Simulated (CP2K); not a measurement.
# SnSiPH5O2 (SMILES O[Si]1([SnH3])OP1): AM1

Aim: the vertical ionisation energy of SnSiPH5O2 at AM1, from 2 runs. The job is set up through an ASE script.

Program for the calculation: CP2K 2026.2.

2 further runs of the same task are left out: 2 set aside as unsound or not needed.

## (1) The molecule

SnSiPH5O2: 10 atoms, total charge 0, spin state singlet. As SMILES, `O[Si]1([SnH3])OP1`. Geometry: a rough force-field guess. This is one conformer, not always the lowest.

Bond lengths: O1–Si2 1.689 Å, Si2–Sn3 2.484 Å, Si2–O4 1.728 Å, Si2–P5 2.216 Å, O4–P5 1.799 Å, O1–H6 0.985 Å, Sn3–H7 1.794 Å, Sn3–H8 1.733 Å, Sn3–H9 1.719 Å, P5–H10 1.433 Å. Some angles: O1–Si2–Sn3 119.4°, O1–Si2–O4 113.7°, O1–Si2–P5 119.9°, Sn3–Si2–O4 108.5°, Sn3–Si2–P5 120.0°, O4–Si2–P5 52.5°, Si2–O4–P5 77.8°, Si2–P5–O4 49.7°, Si2–O1–H6 106.9°, Si2–Sn3–H7 110.5°.

## (2) Energy and forces at AM1

File molecule.xyz:

```xyz
10

O     -1.961300     0.293200     1.367000
Si    -0.897400     0.193700     0.059100
Sn     1.345800    -0.820600     0.387300
O     -0.705300     1.684300    -0.793400
P     -1.606400     0.680600    -1.983400
H     -1.493400     0.786900     2.079300
H      2.322500     0.167800     1.522100
H      1.239500    -2.420000     1.046500
H      2.214800    -0.879800    -1.095000
H     -0.375700     0.262800    -2.586500
```

File cp2k_ase.py:

```python
import numpy as np
from ase.io import read
from ase.calculators.cp2k import CP2K

atoms = read("molecule.xyz")
atoms.set_cell([16.3, 16.1, 16.7])
atoms.center()
template = """
&FORCE_EVAL
    METHOD QS
    &DFT
        # Quickstep
        &QS
            METHOD AM1
            EPS_DEFAULT 1.0E-10
            &SE
                &COULOMB
                    CUTOFF [angstrom] 50
                    RC_RANGE [angstrom] 0
                &END COULOMB
                &EXCHANGE
                    CUTOFF [angstrom] 50
                    RC_RANGE [angstrom] 0
                &END EXCHANGE
            &END SE
        &END QS
        &POISSON
            PERIODIC NONE
            POISSON_SOLVER ANALYTIC
        &END POISSON
        &SCF
            SCF_GUESS ATOMIC
            EPS_SCF 1.0E-07
            MAX_SCF 80
            ADDED_MOS 8
            &DIAGONALIZATION
                ALGORITHM STANDARD
            &END DIAGONALIZATION
            &MIXING
                METHOD DIRECT_P_MIXING
                ALPHA 0.4
            &END MIXING
        &END SCF
        &PRINT
            &MOMENTS
                PERIODIC F
                REFERENCE COM
                MAX_MOMENT 1
            &END MOMENTS
            &MO ON
                ENERGIES T
                OCCUPATION_NUMBERS T
                NDIGITS 6
                &EACH
                    QS_SCF 0
                &END EACH
                ADD_LAST NUMERIC
            &END MO
            &HIRSHFELD OFF
            &END HIRSHFELD
        &END PRINT
    &END DFT
    # atoms, cell and kinds
    &SUBSYS
    &END SUBSYS
&END FORCE_EVAL
"""
cp2k = CP2K(command="cp2k.psmp -s", label="run", inp=template, basis_set=None, basis_set_file=None, potential_file=None, pseudo_potential=None, xc=None, cutoff=None, max_scf=None, charge=None, uks=False,
            force_eval_method=None, print_level="LOW", poisson_solver=None, stress_tensor=False)
atoms.calc = cp2k
print("E / eV:", round(atoms.get_potential_energy(), 6))
forces = atoms.get_forces()
print(np.array2string(forces, precision=5, suppress_small=True))
print("largest force / (eV/A): %.4f" % np.linalg.norm(forces, axis=1).max())
```

On the command line:

```sh
$ OMP_NUM_THREADS=1 python cp2k_ase.py
```

The program printed:

```text
E / eV: -1002.011045
[[-0.7329   0.65781  3.03886]
 [ 1.30184 -1.28773 -0.38355]
 [ 2.08344 -0.82522  0.73313]
 [-1.78371  0.01455 -2.85081]
 [ 2.84854  1.4976   0.4674 ]
 [-0.96829 -0.49399 -0.4909 ]
 [-1.00476 -0.95265 -1.09704]
 [ 0.12982  1.11912 -0.47729]
 [-0.56459  0.00786  0.93402]
 [-1.30939  0.26265  0.12618]]
largest force / (eV/A): 3.3629
```

run.out:

```text
CP2K| version string:                                       CP2K version 2026.2
 CP2K| Input file name                                                   run.inp

 GLOBAL| Basis set file name                                           BASIS_SET
 GLOBAL| Potential file name                                           POTENTIAL
 GLOBAL| Coordinate file name                                      __STD_INPUT__
 GLOBAL| Method name                                                        CP2K
 GLOBAL| Project name                                                        run
 GLOBAL| Run type                                                   ENERGY_FORCE
 GLOBAL| FFT library                                                       FFTW3
 GLOBAL| Diagonalization library                                       ScaLAPACK
 GLOBAL| Global print level                                                  LOW
 GLOBAL| Total number of message passing processes                             1
 GLOBAL| Number of threads for this process                                    1
 GLOBAL| CPU model name                          AMD EPYC 7R43 64-Core Processor

 GENERATE|  Preliminary Number of Bonds generated:                             0
 GENERATE|  Achieved consistency in connectivity generation.

 *** WARNING in qs_kind_types.F:2264 :: Information provided in the input ***
 *** file regarding BASIS for KIND <O> will be ignored!                   ***

 *** WARNING in qs_kind_types.F:2264 :: Information provided in the input ***
 *** file regarding BASIS for KIND <Si> will be ignored!                  ***

 *** WARNING in qs_kind_types.F:2264 :: Information provided in the input ***
 *** file regarding BASIS for KIND <Sn> will be ignored!                  ***

 *** WARNING in qs_kind_types.F:2264 :: Information provided in the input ***
 *** file regarding BASIS for KIND <P> will be ignored!                   ***

 *** WARNING in qs_kind_types.F:2264 :: Information provided in the input ***
[... 55 lines left out ...]
  Step     Update method      Time    Convergence         Total energy    Change
[... 26 lines left out ...]
  *** SCF run converged in    24 steps ***
[... 6 lines left out ...]
  Total energy [eV]:                                        -1002.01104499883138
[... 2 lines left out ...]
  Heat of formation [kcal/mol]:                               -26.10831439114418
[... 13 lines left out ...]
 SE_DIPOLE| Dipole type                                             non-periodic
 SE_DIPOLE| Moment [a.u.]          -0.83537118       0.83392967      -0.52072394
 SE_DIPOLE| Moment [Debye]         -2.12330154       2.11963760      -1.32354812
 SE_DIPOLE| Derivative [a.u.]       0.00000000       0.00000000       0.00000000

 ENERGY| Total FORCE_EVAL ( QS ) energy [hartree]            -36.823229949674513

 -------------------------------------------------------------------------------
 -                                                                             -
 -                                T I M I N G                                  -
 -                                                                             -
 -------------------------------------------------------------------------------
 SUBROUTINE                       CALLS  ASD         SELF TIME        TOTAL TIME
                                MAXIMUM       AVERAGE  MAXIMUM  AVERAGE  MAXIMUM
 CP2K                                 1  1.0    0.046    0.046    0.132    0.132
 qs_forces                            1  2.0    0.000    0.000    0.067    0.067
 qs_energies                          1  3.0    0.000    0.000    0.061    0.061
 scf_env_do_scf                       1  4.0    0.000    0.000    0.059    0.059
 scf_env_do_scf_inner_loop           24  5.0    0.001    0.001    0.059    0.059
 qs_scf_new_mos                      24  6.0    0.000    0.000    0.044    0.044
 calculate_dm_sparse                 24  7.0    0.000    0.000    0.025    0.025
 cp_dbcsr_plus_fm_fm_t               24  8.0    0.000    0.000    0.025    0.025
 dbcsr_multiply_generic              24  9.0    0.001    0.001    0.019    0.019
 rebuild_ks_matrix                   25  6.9    0.000    0.000    0.012    0.012
 build_se_fock_matrix                25  7.9    0.000    0.000    0.012    0.012
 qs_ks_update_qs_env                 24  6.0    0.000    0.000    0.012    0.012
 make_m2s                            48 10.0    0.001    0.001    0.011    0.011
 read_input                           1  2.0    0.006    0.006    0.010    0.010
 build_fock_matrix_coulomb           25  8.9    0.003    0.003    0.009    0.009
 -------------------------------------------------------------------------------

 -------------------------------------------------------------------------------
```

Wall time 2 s (1 thread of AMD EPYC 7R43 (Zen 3), shared host); peak memory 0.18 GiB.

## (3) The doublet cation at the same level

molecule.xyz is that of step 2.

File calc.py:

```python
import numpy as np
from ase.io import read
from ase.calculators.cp2k import CP2K

atoms = read("molecule.xyz")
atoms.set_cell([16.3, 16.1, 16.7])
atoms.center()
cp2k_input = """
&FORCE_EVAL
   METHOD QUICKSTEP
   &DFT
      CHARGE 1
      MULTIPLICITY 2
      LSD T
      &QS
         METHOD AM1
         EPS_DEFAULT 1.0E-10
         &SE
            &COULOMB
               CUTOFF [angstrom] 50
               RC_RANGE [angstrom] 0
            &END COULOMB
            &EXCHANGE
               CUTOFF [angstrom] 50
               RC_RANGE [angstrom] 0
            &END EXCHANGE
         &END SE
      &END QS
      &POISSON
         PERIODIC NONE
         POISSON_SOLVER ANALYTIC
      &END POISSON
      &SCF
         SCF_GUESS ATOMIC
         EPS_SCF 1.0E-07
         MAX_SCF 40
         &OT ON
            MINIMIZER DIIS
            PRECONDITIONER FULL_SINGLE_INVERSE
         &END OT
         &OUTER_SCF
            EPS_SCF 1.0E-07
            MAX_SCF 10
         &END OUTER_SCF
      &END SCF
      # extra output
      &PRINT
         &MOMENTS
            PERIODIC F
            REFERENCE COM
            MAX_MOMENT 1
         &END MOMENTS
         &MO_CUBES
            NLUMO 3
            NHOMO -1
            WRITE_CUBE F
         &END MO_CUBES
         &HIRSHFELD OFF
         &END HIRSHFELD
      &END PRINT
   &END DFT
   &SUBSYS
   &END SUBSYS
&END FORCE_EVAL
"""
cp2k = CP2K(command="cp2k.psmp -s", label="molecule", inp=cp2k_input, basis_set=None, basis_set_file=None, potential_file=None, pseudo_potential=None, xc=None, cutoff=None, max_scf=None, charge=None, uks=False,
            force_eval_method=None, print_level="LOW", poisson_solver=None, stress_tensor=False)
atoms.calc = cp2k
print("E / eV:", round(atoms.get_potential_energy(), 6))
forces = atoms.get_forces()
print(np.array2string(forces, precision=5, suppress_small=True))
print("largest force / (eV/A): %.4f" % np.linalg.norm(forces, axis=1).max())
```

On the command line:

```sh
$ OMP_NUM_THREADS=1 python calc.py
```

The program printed:

```text
E / eV: -992.547688
[[-0.09173  0.66572  1.99809]
 [ 1.52787 -1.21723  2.67884]
 [ 2.79736 -1.50921  0.58567]
 [-2.68305 -1.23233 -3.51952]
 [ 2.89134  2.57208 -1.0432 ]
 [-1.14479 -0.28994  0.02278]
 [-1.16585 -0.66524 -0.98423]
 [-0.06056  1.07524 -0.45814]
 [-0.69205  0.0892   0.80378]
 [-1.37854  0.51171 -0.08407]]
largest force / (eV/A): 4.5940
```

molecule.out:

```text
CP2K| version string:                                       CP2K version 2026.2
 CP2K| Input file name                                              molecule.inp

 GLOBAL| Basis set file name                                           BASIS_SET
 GLOBAL| Potential file name                                           POTENTIAL
 GLOBAL| Coordinate file name                                      __STD_INPUT__
 GLOBAL| Method name                                                        CP2K
 GLOBAL| Project name                                                   molecule
 GLOBAL| Run type                                                   ENERGY_FORCE
 GLOBAL| FFT library                                                       FFTW3
 GLOBAL| Diagonalization library                                       ScaLAPACK
 GLOBAL| Global print level                                                  LOW
 GLOBAL| Total number of message passing processes                             1
 GLOBAL| Number of threads for this process                                    1
 GLOBAL| CPU model name                          AMD EPYC 7R43 64-Core Processor

 GENERATE|  Preliminary Number of Bonds generated:                             0
 GENERATE|  Achieved consistency in connectivity generation.

 *** WARNING in qs_kind_types.F:2264 :: Information provided in the input ***
 *** file regarding BASIS for KIND <O> will be ignored!                   ***

 *** WARNING in qs_kind_types.F:2264 :: Information provided in the input ***
 *** file regarding BASIS for KIND <Si> will be ignored!                  ***

 *** WARNING in qs_kind_types.F:2264 :: Information provided in the input ***
 *** file regarding BASIS for KIND <Sn> will be ignored!                  ***

 *** WARNING in qs_kind_types.F:2264 :: Information provided in the input ***
 *** file regarding BASIS for KIND <P> will be ignored!                   ***

 *** WARNING in qs_kind_types.F:2264 :: Information provided in the input ***
[... 77 lines left out ...]
  Step     Update method      Time    Convergence         Total energy    Change
[... 14 lines left out ...]
  Total energy [eV]:                                         -992.44636891889002
[... 2 lines left out ...]
  Heat of formation [kcal/mol]:                               194.45837332242149
[... 1 line left out ...]
  outer SCF iter =    1 RMS gradient =   0.78E-03 energy =        -36.4717345560
[... 13 lines left out ...]
  Step     Update method      Time    Convergence         Total energy    Change
[... 14 lines left out ...]
  Total energy [eV]:                                         -992.54768827662178
[... 2 lines left out ...]
  Heat of formation [kcal/mol]:                               192.12189324203268
[... 1 line left out ...]
  outer SCF iter =    2 RMS gradient =   0.53E-06 energy =        -36.4754579741
[... 13 lines left out ...]
  Step     Update method      Time    Convergence         Total energy    Change
[... 7 lines left out ...]
  *** SCF run converged in    10 steps ***
[... 6 lines left out ...]
  Total energy [eV]:                                         -992.54768830974376
[... 2 lines left out ...]
  Heat of formation [kcal/mol]:                               192.12189247822221
[... 1 line left out ...]
  outer SCF iter =    3 RMS gradient =   0.95E-07 energy =        -36.4754579753
  outer SCF loop converged in   3 iterations or   90 steps

 SE_DIPOLE| Dipole type                                             non-periodic
 SE_DIPOLE| Moment [a.u.]           0.88956234      -0.11953968       0.81984361
 SE_DIPOLE| Moment [Debye]          2.26104172      -0.30383954       2.08383440
 SE_DIPOLE| Derivative [a.u.]       0.00000000       0.00000000       0.00000000

 *** WARNING in qs_scf_post_se.F:140 :: Printing of MO cube files not ***
 *** implemented for Semi-Empirical method.                           ***

 ENERGY| Total FORCE_EVAL ( QS ) energy [hartree]            -36.475457975313645

 -------------------------------------------------------------------------------
 -                                                                             -
 -                                T I M I N G                                  -
 -                                                                             -
 -------------------------------------------------------------------------------
 SUBROUTINE                       CALLS  ASD         SELF TIME        TOTAL TIME
                                MAXIMUM       AVERAGE  MAXIMUM  AVERAGE  MAXIMUM
 CP2K                                 1  1.0    0.045    0.045    2.422    2.422
 qs_forces                            1  2.0    0.000    0.000    2.358    2.358
 qs_energies                          1  3.0    0.000    0.000    2.350    2.350
 scf_env_do_scf                       1  4.0    0.000    0.000    2.344    2.344
 scf_env_do_scf_inner_loop           90  5.0    0.007    0.007    2.294    2.294
 qs_scf_new_mos                      90  6.0    0.001    0.001    2.131    2.131
 qs_scf_loop_do_ot                   90  7.0    0.001    0.001    2.130    2.130
 ot_scf_mini                         90  8.0    0.002    0.002    2.041    2.041
 dbcsr_multiply_generic            3953 11.2    0.102    0.102    1.827    1.827
 ot_mini                             90  9.0    0.001    0.001    1.451    1.451
 qs_ot_get_derivative               180 10.0    0.001    0.001    1.232    1.232
 make_m2s                          7906 12.2    0.051    0.051    0.852    0.852
 qs_ot_get_derivative_taylor        102 11.0    0.004    0.004    0.586    0.586
 make_images                       7906 13.2    0.152    0.152    0.511    0.511
 multiply_cannon                   3953 12.2    0.293    0.293    0.481    0.481
 -------------------------------------------------------------------------------

 -------------------------------------------------------------------------------
```

Wall time 4.5 s (1 thread of AMD EPYC 7R43 (Zen 3), shared host); peak memory 0.18 GiB.

## (4) Results

At AM1:

| quantity | value |
| --- | --- |
| singlet SnSiPH5O2: total energy | -36.82323 Eh |
| singlet SnSiPH5O2: dipole moment | 3.28 D |
| singlet SnSiPH5O2: HOMO energy | -9.85 eV |
| singlet SnSiPH5O2: LUMO energy | -2.11 eV |
| singlet SnSiPH5O2: HOMO–LUMO gap | 7.74 eV |
| singlet SnSiPH5O2: heat of formation | -26.1 kcal/mol |
| doublet cation: total energy | -36.47546 Eh |
| doublet cation: heat of formation | 192.1 kcal/mol |
| vertical ionisation energy (to the doublet cation) | 9.463 eV |

In words: The vertical ionisation energy comes to 9.46 eV (218 kcal/mol).
